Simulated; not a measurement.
**TlAt (CsCl type): from the first guess to the electronic structure**

Aim: bring TlAt (CsCl type) to zero pressure, then compute its bands, density of states and charges. This structure was made by substitution into a known type, so it needn't be the compound's stable form.

Computed with an electronic-structure code (DFT PBEsol, scalar-relativistic, plane waves, PAW, unless a step's input says otherwise).

2 further runs of the same task are left out: 2 that didn't finish.

## 1. Starting point

Symmetry: Pm-3m, No. 221, cubic system. Conventional cell: a = 4.886 Å, b = 4.886 Å, c = 4.886 Å, α = 90.00°, β = 90.00°, γ = 90.00°. Tl (site symmetry m-3m) is surrounded by 8 At at 4.23 Å. At (site symmetry m-3m) has 8 Tl at 4.23 Å as nearest neighbours.

Structure file:

```xyz
2
Lattice="4.8860 0.0000 0.0000 0.0000 4.8860 0.0000 0.0000 0.0000 4.8860" Properties=species:S:1:pos:R:3 pbc="T T T"
Tl    0.0000    0.0000    0.0000
At    2.4430    2.4430    2.4430
```

## 2. At the starting volume (PBEsol, 4×4×4 mesh)

The input, input.yaml:

```yaml
crystal:
  lattice:
    - [4.886033923, 0.0, 0.0]
    - [0.0, 4.886033923, 0.0]
    - [0.0, 0.0, 4.886033923]
  atoms:
    - { symbol: Tl, position: [0.0, 0.0, 0.0] }
    - { symbol: At, position: [0.5, 0.5, 0.5] }
basis:
  ecutwfc: 600
  ecutrho_ratio: 5
kpoints:
  mp_grid: { grid: [4, 4, 4] }
hamiltonian:
  xc: pbesol
scf:
  occupations: { method: gaussian, width: 0.05 }
output:
  forces: true
  stress: true
  eigenvalues: true
```

Launch:

```sh
> dft run input.yaml --threads 4 --pin off --max-ram 4096MiB --backend cpu --events-out ev --progress --plain --runs-dir out
```

Log, cut to the lines that bear on the results:

```text
Warning: basis.ecutwfc = 600 eV is below the records' recommended 620 eV, and the density's cutoff is lower with it unless basis.ecutrho_ratio is high enough to keep the records' density cutoff: compare with a run at a higher cutoff
Warning: RAYON_NUM_THREADS=4 ignored (pool sized by the plan → 4); use --threads N
[...]
Pseudopotentials: kind: paw
Pseudopotential: Tl, paw, valence charge 13, recommended cutoff 420 eV (normal), Tl.paw
Pseudopotential: At, paw, valence charge 25, recommended cutoff 620 eV (normal), At.paw
Functional definition: PBEsol
[...]
Crystal: 2 atoms, lattice volume = 116.646 Å³
Basis set: ecut = 600 eV, 3887 PW (Γ), exchange–correlation on 90×90×90 points (8 copies of the dense FFT grid, shifted against one another)
[...]
k-points: 10 of 64
[...]
SCF iter   1: F=—  HF=-28888.380378 eV  |F-HF|=—  |Δ(HF+E_count)|=         —  Δρ=1.97e-2  dr2=6.16e-1  ethr=3.10e-3  ⟨swp⟩=5.7  Hψ=1020  notcnv=0
[...]
SCF iter   7: F=-28888.165505 eV  HF=-28888.165505 eV  |F-HF|=7.15e-8  |Δ(HF+E_count)|=   2.18e-6  Δρ=4.82e-6  dr2=2.41e-8  ethr=2.63e-10  ⟨swp⟩=8.1  Hψ=1150  notcnv=0
[...]
SCF converged after 7 iterations
Free energy (F): -28888.165505 eV
[...]
E sigma→0 (E₀):  -28888.165505 eV
Fermi energy:    3.799136 eV
[...]
--- Forces (eV/Å), atoms counted from 1 ---
  atom   1  Tl    -0.00000000    -0.00000000    -0.00000000
  atom   2  At     0.00000000    -0.00000000    -0.00000000
[...]
--- Stress (GPa, compression-positive) ---
       -3.005347       0.000000       0.000000
       -0.000000      -3.005347       0.000000
        0.000000       0.000000      -3.005347
  P = ⅓ Tr σ = -3.0053 GPa (-30.053 kbar)
--- Band table (eV; the first three rows and the last of 10) ---
[... band rows left out ...]
[...]
```

It took 1.4 s on 4 threads of Arm Neoverse N1, shared host; peak memory 0.47 GiB.

Read off: volume 58.323 Å³/atom, pressure -3.01 GPa, gap on the mesh 1.47 eV.

## 3. Next volume: 57.154 Å³/atom (PBEsol, 4×4×4 mesh)

input.yaml, as its differences from that of step 2:

```diff
@@ -2,5 +2,5 @@
   lattice:
-    - [4.886033923, 0.0, 0.0]
-    - [0.0, 4.886033923, 0.0]
-    - [0.0, 0.0, 4.886033923]
+    - [4.8531819136, 0.0, 0.0]
+    - [0.0, 4.8531819136, 0.0]
+    - [0.0, 0.0, 4.8531819136]
   atoms:
```

Launch:

```sh
> dft run input.yaml --threads 4 --pin off --max-ram 4096MiB --backend cpu --events-out ev --progress --plain --runs-dir out
```

Log, cut to the lines that bear on the results:

```text
Warning: basis.ecutwfc = 600 eV is below the records' recommended 620 eV, and the density's cutoff is lower with it unless basis.ecutrho_ratio is high enough to keep the records' density cutoff: compare with a run at a higher cutoff
Warning: RAYON_NUM_THREADS=4 ignored (pool sized by the plan → 4); use --threads N
[...]
Pseudopotentials: kind: paw
Pseudopotential: Tl, paw, valence charge 13, recommended cutoff 420 eV (normal), Tl.paw
Pseudopotential: At, paw, valence charge 25, recommended cutoff 620 eV (normal), At.paw
Functional definition: PBEsol
[...]
SCF converged after 7 iterations
Free energy (F): -28888.209494 eV
[...]
E sigma→0 (E₀):  -28888.209494 eV
Fermi energy:    3.962587 eV
[...]
--- Forces (eV/Å), atoms counted from 1 ---
  atom   1  Tl    -0.00000000     0.00000000     0.00000000
  atom   2  At     0.00000000    -0.00000000     0.00000000
[...]
--- Stress (GPa, compression-positive) ---
       -3.023913       0.000000       0.000000
        0.000000      -3.023913       0.000000
       -0.000000       0.000000      -3.023913
  P = ⅓ Tr σ = -3.0239 GPa (-30.239 kbar)
--- Band table (eV; the first three rows and the last of 10) ---
[... band rows left out ...]
[...]
```

It took 1.4 s on 4 threads of Arm Neoverse N1, shared host; peak memory 0.47 GiB.

Result: volume 57.154 Å³/atom, pressure -3.02 GPa, gap on the mesh 1.46 eV.

## 4. Volume 54.297 Å³/atom (PBEsol, 4×4×4 mesh)

input.yaml, as its differences from that of step 3:

```diff
@@ -2,5 +2,5 @@
   lattice:
-    - [4.8531819136, 0.0, 0.0]
-    - [0.0, 4.8531819136, 0.0]
-    - [0.0, 0.0, 4.8531819136]
+    - [4.770908699, 0.0, 0.0]
+    - [0.0, 4.770908699, 0.0]
+    - [0.0, 0.0, 4.770908699]
   atoms:
```

Launch:

```sh
> dft run input.yaml --threads 4 --pin off --max-ram 4096MiB --backend cpu --events-out ev --progress --plain --runs-dir out
```

Log, cut to the lines that bear on the results:

```text
Warning: basis.ecutwfc = 600 eV is below the records' recommended 620 eV, and the density's cutoff is lower with it unless basis.ecutrho_ratio is high enough to keep the records' density cutoff: compare with a run at a higher cutoff
Warning: RAYON_NUM_THREADS=4 ignored (pool sized by the plan → 4); use --threads N
[...]
Pseudopotentials: kind: paw
Pseudopotential: Tl, paw, valence charge 13, recommended cutoff 420 eV (normal), Tl.paw
Pseudopotential: At, paw, valence charge 25, recommended cutoff 620 eV (normal), At.paw
Functional definition: PBEsol
[...]
SCF converged after 7 iterations
Free energy (F): -28888.317744 eV
[...]
E sigma→0 (E₀):  -28888.317744 eV
Fermi energy:    4.395097 eV
[...]
--- Forces (eV/Å), atoms counted from 1 ---
  atom   1  Tl    -0.00000000     0.00000000     0.00000000
  atom   2  At     0.00000000    -0.00000000     0.00000000
[...]
--- Stress (GPa, compression-positive) ---
       -3.037123       0.000000       0.000000
        0.000000      -3.037123       0.000000
        0.000000       0.000000      -3.037123
  P = ⅓ Tr σ = -3.0371 GPa (-30.371 kbar)
--- Band table (eV; the first three rows and the last of 10) ---
[... band rows left out ...]
[...]
```

It took 1.3 s on 4 threads of Arm Neoverse N1, shared host; peak memory 0.46 GiB.

In short: volume 54.297 Å³/atom, pressure -3.04 GPa, gap on the mesh 1.45 eV.

## 5. Stepping to 51.582 Å³/atom (PBEsol, 4×4×4 mesh)

input.yaml, as its differences from that of step 4:

```diff
@@ -2,5 +2,5 @@
   lattice:
-    - [4.770908699, 0.0, 0.0]
-    - [0.0, 4.770908699, 0.0]
-    - [0.0, 0.0, 4.770908699]
+    - [4.6900302151, 0.0, 0.0]
+    - [0.0, 4.6900302151, 0.0]
+    - [0.0, 0.0, 4.6900302151]
   atoms:
```

Launch:

```sh
> dft run input.yaml --threads 4 --pin off --max-ram 4096MiB --backend cpu --events-out ev --progress --plain --runs-dir out
```

Log, cut to the lines that bear on the results:

```text
Warning: basis.ecutwfc = 600 eV is below the records' recommended 620 eV, and the density's cutoff is lower with it unless basis.ecutrho_ratio is high enough to keep the records' density cutoff: compare with a run at a higher cutoff
Warning: RAYON_NUM_THREADS=4 ignored (pool sized by the plan → 4); use --threads N
[...]
Pseudopotentials: kind: paw
Pseudopotential: Tl, paw, valence charge 13, recommended cutoff 420 eV (normal), Tl.paw
Pseudopotential: At, paw, valence charge 25, recommended cutoff 620 eV (normal), At.paw
Functional definition: PBEsol
[...]
SCF converged after 7 iterations
Free energy (F): -28888.420043 eV
[...]
E sigma→0 (E₀):  -28888.420043 eV
Fermi energy:    4.855178 eV
[...]
--- Forces (eV/Å), atoms counted from 1 ---
  atom   1  Tl     0.00000000    -0.00000000    -0.00000000
  atom   2  At     0.00000000    -0.00000000     0.00000000
[...]
--- Stress (GPa, compression-positive) ---
       -2.987977       0.000000       0.000000
        0.000000      -2.987977       0.000000
        0.000000       0.000000      -2.987977
  P = ⅓ Tr σ = -2.9880 GPa (-29.880 kbar)
--- Band table (eV; the first three rows and the last of 10) ---
[... band rows left out ...]
[...]
```

It took 1.4 s on 4 threads of Arm Neoverse N1, shared host; peak memory 0.45 GiB.

Result: volume 51.582 Å³/atom, pressure -2.99 GPa, mesh gap 1.43 eV.

## 6. Next volume: 49.003 Å³/atom (PBEsol, 4×4×4 mesh)

input.yaml, as its differences from that of step 5:

```diff
@@ -2,5 +2,5 @@
   lattice:
-    - [4.6900302151, 0.0, 0.0]
-    - [0.0, 4.6900302151, 0.0]
-    - [0.0, 0.0, 4.6900302151]
+    - [4.6105228179, 0.0, 0.0]
+    - [0.0, 4.6105228179, 0.0]
+    - [0.0, 0.0, 4.6105228179]
   atoms:
```

Launch:

```sh
> dft run input.yaml --threads 4 --pin off --max-ram 4096MiB --backend cpu --events-out ev --progress --plain --runs-dir out
```

Log:

```text
Warning: basis.ecutwfc = 600 eV is below the records' recommended 620 eV, and the density's cutoff is lower with it unless basis.ecutrho_ratio is high enough to keep the records' density cutoff: compare with a run at a higher cutoff
Warning: RAYON_NUM_THREADS=4 ignored (pool sized by the plan → 4); use --threads N
Engine: dft, aarch64-unknown-linux-gnu
Pseudopotentials: kind: paw
Pseudopotential: Tl, paw, valence charge 13, recommended cutoff 420 eV (normal), Tl.paw
Pseudopotential: At, paw, valence charge 25, recommended cutoff 620 eV (normal), At.paw
Functional definition: PBEsol
  exchange = pbesol_x
  correlation = pbesol_c
Crystal: 2 atoms, lattice volume = 98.006 Å³
Basis set: ecut = 600 eV, 3239 PW (Γ), exchange–correlation on 90×90×90 points (8 copies of the dense FFT grid, shifted against one another)
Bands: 23, of which v1, the nominal top of the filled ones, is band 19 counted from 1 (18 counted from 0)
Symmetry: 48 space group operations
Space group: Pm-3m (ITA 221), of the structure as read, at distance tolerance 4.6e-5 Å
k-points: 10 of 64
Non-local potential: Tl, projectors of the file, l = 0: 2, l = 1: 2, l = 2: 2, l = 3: 1
Non-local potential: At, projectors of the file, l = 0: 3, l = 1: 3, l = 2: 3, l = 3: 2
PAW form: soft (Blöchl's): semilocal exchange-correlation on the pseudo side does not see the compensation charge
PAW frozen core: Tl, regenerated for the run's functional, and the local potential with it (the file was generated under x = pbe(κ = 0.804, μ = 0.2195149727645171), c = pbe(β = 0.06672455060314922))
PAW frozen core: At, regenerated for the run's functional, and the local potential with it (the file was generated under x = pbe(κ = 0.804, μ = 0.2195149727645171), c = pbe(β = 0.06672455060314922))
PAW one-centre angular grid: Tl, 590 points (default); XC on 64 Gauss nodes
PAW one-centre angular grid: At, 590 points (default); XC on 64 Gauss nodes
Initial density: superposition of atomic densities (chi_scale 0.1, normalization cell, long waves kept (reshape's long-wave potential 0.00 eV rms))
Initial wavefunctions: pseudopotential atomic-orbital guess
Functional: x = pbesol(κ = 0.804, μ = 0.12345679012345678), c = pbesol(β = 0.046)
SCF iter   1: F=—  HF=-28888.781415 eV  |F-HF|=—  |Δ(HF+E_count)|=         —  Δρ=2.19e-2  dr2=7.43e-1  ethr=3.10e-3  ⟨swp⟩=5.3  Hψ=1017  notcnv=0
preconditioner: auto → Resta (q_TF=auto, 2.330 Å⁻¹)  ε∞=2.9  [insulator: Δε(μ)=0.879 eV  Ē_g=12.104 eV  σ=0.050 eV  W_gap=1.00  n_scr=18 (ndim 8)  ℏωp=16.8 eV  f_vac=0.006  D(μ)=0.00/eV (n_scr^D=0)  ε∞_Penn≈2.9]
SCF iter   2: F=—  HF=-28888.524964 eV  |F-HF|=—  |Δ(HF+E_count)|=   2.56e-1  Δρ=6.83e-3  dr2=5.38e-2  ethr=1.95e-3  ⟨swp⟩=3.9  Hψ=530  notcnv=0
SCF iter   3: F=—  HF=-28888.512681 eV  |F-HF|=—  |Δ(HF+E_count)|=   1.23e-2  Δρ=2.57e-3  dr2=5.02e-3  ethr=1.42e-4  ⟨swp⟩=3.0  Hψ=483  notcnv=0
SCF iter   4: F=—  HF=-28888.514247 eV  |F-HF|=—  |Δ(HF+E_count)|=   1.57e-3  Δρ=3.46e-4  dr2=1.87e-4  ethr=1.32e-5  ⟨swp⟩=3.0  Hψ=436  notcnv=0
SCF iter   5: F=—  HF=-28888.514387 eV  |F-HF|=—  |Δ(HF+E_count)|=   1.40e-4  Δρ=1.08e-4  dr2=9.71e-6  ethr=4.92e-7  ⟨swp⟩=2.6  Hψ=358  notcnv=0
SCF iter   6: F=—  HF=-28888.514400 eV  |F-HF|=—  |Δ(HF+E_count)|=   1.26e-5  Δρ=2.41e-5  dr2=4.92e-7  ethr=2.55e-8  ⟨swp⟩=2.2  Hψ=376  notcnv=0
SCF iter   7: F=-28888.514400 eV  HF=-28888.514400 eV  |F-HF|=2.37e-8  |Δ(HF+E_count)|=   8.44e-7  Δρ=3.71e-6  dr2=1.31e-8  ethr=2.63e-10  ⟨swp⟩=6.9  Hψ=1019  notcnv=0
SCF 1 converged in 7 iterations: F = -28888.514400 eV  dr2 = 1.31e-8
SCF converged after 7 iterations
Free energy (F): -28888.514400 eV
Harris-Foulkes:  -28888.514400 eV  (|F-HF|=2.37e-8)
Internal energy: -28888.514400 eV  (E = F + TS)
E sigma→0 (E₀):  -28888.514400 eV
Fermi energy:    5.344593 eV
--- Per-component energies (eV) ---
  E_band       = -1321.509094
  E_kinetic    = 1202.437026
  E_local      = -9849.652995  (includes V_loc(G=0)·N_el)
  E_nonlocal   = 2331.755271
  E_hartree    = 3312.730960
  E_xc         = -484.525968
  E_vxc        = -442.180997  (∫ρ·V_xc dr)
  E_paw        = -21069.697232  (= ΣΔE_a)
  E_vpaw       = -1189.329302  (= ΣTr[D̂ρ^β])
  E_aug_tail   = -0.000050  (compensation charges beyond the density's cutoff)
  E_ewald      = -4332.009975
  E_core_change = 0.448563  (= ΣΔE_core)
  E_smearing   = -0.000000  (= −TS)
  E_closure    = 0.000000  (closes the sum)
  Σ components = -28888.514400   (vs F -28888.514400, Δ=0.00e0)
--- Forces (eV/Å), atoms counted from 1 ---
  atom   1  Tl     0.00000000     0.00000000     0.00000000
  atom   2  At     0.00000000     0.00000000    -0.00000000
  max |Σ_I F_I| component: 2.60e-29 eV/Å
--- Stress (GPa, compression-positive) ---
       -2.857982       0.000000       0.000000
       -0.000000      -2.857982       0.000000
        0.000000       0.000000      -2.857982
  P = ⅓ Tr σ = -2.8580 GPa (-28.580 kbar)
--- Band table (eV; the first three rows and the last of 10) ---
  k-point 0: bands = ["-175.1439", "-105.4392", "-105.4392", "-105.4392", "-28.4729", "-28.4729", "-28.4728", "-28.4728", "-28.4728", "-8.6327", "-5.9491", "-5.9491", "-5.9043", "-5.9043", "-5.9043", "-0.2876", "4.0664", "4.0664", "4.0664", "9.7501", "9.7501", "9.7501", "10.2464"]
  k-point 1: bands = ["-175.1439", "-105.4393", "-105.4392", "-105.4392", "-28.4729", "-28.4729", "-28.4729", "-28.4728", "-28.4724", "-8.5864", "-5.9482", "-5.9315", "-5.9110", "-5.9110", "-5.9038", "-0.3990", "3.9797", "4.2653", "4.2653", "7.4675", "9.2209", "9.2209", "10.6006"]
  k-point 2: bands = ["-175.1439", "-105.4393", "-105.4392", "-105.4392", "-28.4730", "-28.4730", "-28.4729", "-28.4727", "-28.4718", "-8.5388", "-5.9473", "-5.9177", "-5.9177", "-5.9141", "-5.9033", "-0.5309", "4.1943", "4.4988", "4.4988", "6.0462", "8.6745", "8.6745", "11.3086"]
  k-point 9: bands = ["-175.1439", "-105.4393", "-105.4393", "-105.4393", "-28.4732", "-28.4732", "-28.4732", "-28.4713", "-28.4713", "-8.3962", "-5.9324", "-5.9324", "-5.9324", "-5.8921", "-5.8921", "0.5394", "3.4168", "3.4168", "3.4168", "6.3763", "6.3763", "6.3763", "15.4399"]
```

It took 1.4 s on 4 threads of Arm Neoverse N1, shared host; peak memory 0.44 GiB.

In short: volume 49.003 Å³/atom, pressure -2.86 GPa, mesh gap 1.40 eV.

## 7. Next volume: 46.553 Å³/atom (PBEsol, 4×4×4 mesh)

input.yaml, as its differences from that of step 6:

```diff
@@ -2,5 +2,5 @@
   lattice:
-    - [4.6105228179, 0.0, 0.0]
-    - [0.0, 4.6105228179, 0.0]
-    - [0.0, 0.0, 4.6105228179]
+    - [4.5323632641, 0.0, 0.0]
+    - [0.0, 4.5323632641, 0.0]
+    - [0.0, 0.0, 4.5323632641]
   atoms:
```

Launch:

```sh
> dft run input.yaml --threads 4 --pin off --max-ram 4096MiB --backend cpu --events-out ev --progress --plain --runs-dir out
```

Log, cut to the lines that bear on the results:

```text
Warning: basis.ecutwfc = 600 eV is below the records' recommended 620 eV, and the density's cutoff is lower with it unless basis.ecutrho_ratio is high enough to keep the records' density cutoff: compare with a run at a higher cutoff
Warning: RAYON_NUM_THREADS=4 ignored (pool sized by the plan → 4); use --threads N
[...]
Pseudopotentials: kind: paw
Pseudopotential: Tl, paw, valence charge 13, recommended cutoff 420 eV (normal), Tl.paw
Pseudopotential: At, paw, valence charge 25, recommended cutoff 620 eV (normal), At.paw
Functional definition: PBEsol
[...]
SCF converged after 7 iterations
Free energy (F): -28888.598557 eV
[...]
E sigma→0 (E₀):  -28888.598557 eV
Fermi energy:    5.865177 eV
[...]
--- Forces (eV/Å), atoms counted from 1 ---
  atom   1  Tl    -0.00000000    -0.00000000     0.00000000
  atom   2  At     0.00000000    -0.00000000    -0.00000000
[...]
--- Stress (GPa, compression-positive) ---
       -2.623885       0.000000       0.000000
        0.000000      -2.623885      -0.000000
        0.000000      -0.000000      -2.623885
  P = ⅓ Tr σ = -2.6239 GPa (-26.239 kbar)
--- Band table (eV; the first three rows and the last of 10) ---
[... band rows left out ...]
[...]
```

It took 1.4 s on 4 threads of Arm Neoverse N1, shared host; peak memory 0.43 GiB.

This gives: volume 46.553 Å³/atom, pressure -2.62 GPa, mesh gap 1.38 eV.

## 8. Volume 44.225 Å³/atom (PBEsol, 4×4×4 mesh)

input.yaml, as its differences from that of step 7:

```diff
@@ -2,5 +2,5 @@
   lattice:
-    - [4.5323632641, 0.0, 0.0]
-    - [0.0, 4.5323632641, 0.0]
-    - [0.0, 0.0, 4.5323632641]
+    - [4.4555287044, 0.0, 0.0]
+    - [0.0, 4.4555287044, 0.0]
+    - [0.0, 0.0, 4.4555287044]
   atoms:
```

Launch:

```sh
> dft run input.yaml --threads 4 --pin off --max-ram 4096MiB --backend cpu --events-out ev --progress --plain --runs-dir out
```

Log, cut to the lines that bear on the results:

```text
Warning: basis.ecutwfc = 600 eV is below the records' recommended 620 eV, and the density's cutoff is lower with it unless basis.ecutrho_ratio is high enough to keep the records' density cutoff: compare with a run at a higher cutoff
Warning: RAYON_NUM_THREADS=4 ignored (pool sized by the plan → 4); use --threads N
[...]
Pseudopotentials: kind: paw
Pseudopotential: Tl, paw, valence charge 13, recommended cutoff 420 eV (normal), Tl.paw
Pseudopotential: At, paw, valence charge 25, recommended cutoff 620 eV (normal), At.paw
Functional definition: PBEsol
[...]
SCF converged after 7 iterations
Free energy (F): -28888.669888 eV
[...]
E sigma→0 (E₀):  -28888.669888 eV
Fermi energy:    6.418847 eV
[...]
--- Forces (eV/Å), atoms counted from 1 ---
  atom   1  Tl    -0.00000000    -0.00000000    -0.00000000
  atom   2  At     0.00000000    -0.00000000    -0.00000000
[...]
--- Stress (GPa, compression-positive) ---
       -2.257629       0.000000       0.000000
       -0.000000      -2.257629      -0.000000
        0.000000      -0.000000      -2.257629
  P = ⅓ Tr σ = -2.2576 GPa (-22.576 kbar)
--- Band table (eV; the first three rows and the last of 10) ---
[... band rows left out ...]
[...]
```

Wall time 1.3 s (4 threads of Arm Neoverse N1, shared host); peak memory 0.41 GiB.

This gives: volume 44.225 Å³/atom, pressure -2.26 GPa, gap on the mesh 1.35 eV.

## 9. Next volume: 42.014 Å³/atom (PBEsol, 4×4×4 mesh)

input.yaml, as its differences from that of step 8:

```diff
@@ -2,5 +2,5 @@
   lattice:
-    - [4.4555287044, 0.0, 0.0]
-    - [0.0, 4.4555287044, 0.0]
-    - [0.0, 0.0, 4.4555287044]
+    - [4.379996677, 0.0, 0.0]
+    - [0.0, 4.379996677, 0.0]
+    - [0.0, 0.0, 4.379996677]
   atoms:
```

Launch:

```sh
> dft run input.yaml --threads 4 --pin off --max-ram 4096MiB --backend cpu --events-out ev --progress --plain --runs-dir out
```

Log, cut to the lines that bear on the results:

```text
Warning: basis.ecutwfc = 600 eV is below the records' recommended 620 eV, and the density's cutoff is lower with it unless basis.ecutrho_ratio is high enough to keep the records' density cutoff: compare with a run at a higher cutoff
Warning: RAYON_NUM_THREADS=4 ignored (pool sized by the plan → 4); use --threads N
[...]
Pseudopotentials: kind: paw
Pseudopotential: Tl, paw, valence charge 13, recommended cutoff 420 eV (normal), Tl.paw
Pseudopotential: At, paw, valence charge 25, recommended cutoff 620 eV (normal), At.paw
Functional definition: PBEsol
[...]
SCF converged after 7 iterations
Free energy (F): -28888.725328 eV
[...]
E sigma→0 (E₀):  -28888.725328 eV
Fermi energy:    7.007613 eV
[...]
--- Forces (eV/Å), atoms counted from 1 ---
  atom   1  Tl    -0.00000000     0.00000000     0.00000000
  atom   2  At    -0.00000000    -0.00000000    -0.00000000
[...]
--- Stress (GPa, compression-positive) ---
       -1.726665      -0.000000       0.000000
        0.000000      -1.726665       0.000000
        0.000000       0.000000      -1.726665
  P = ⅓ Tr σ = -1.7267 GPa (-17.267 kbar)
--- Band table (eV; the first three rows and the last of 10) ---
[... band rows left out ...]
[...]
```

Wall time 1.2 s (4 threads of Arm Neoverse N1, shared host); peak memory 0.4 GiB.

This gives: volume 42.014 Å³/atom, pressure -1.73 GPa, mesh gap 1.32 eV.

[end of part 1 of 3]
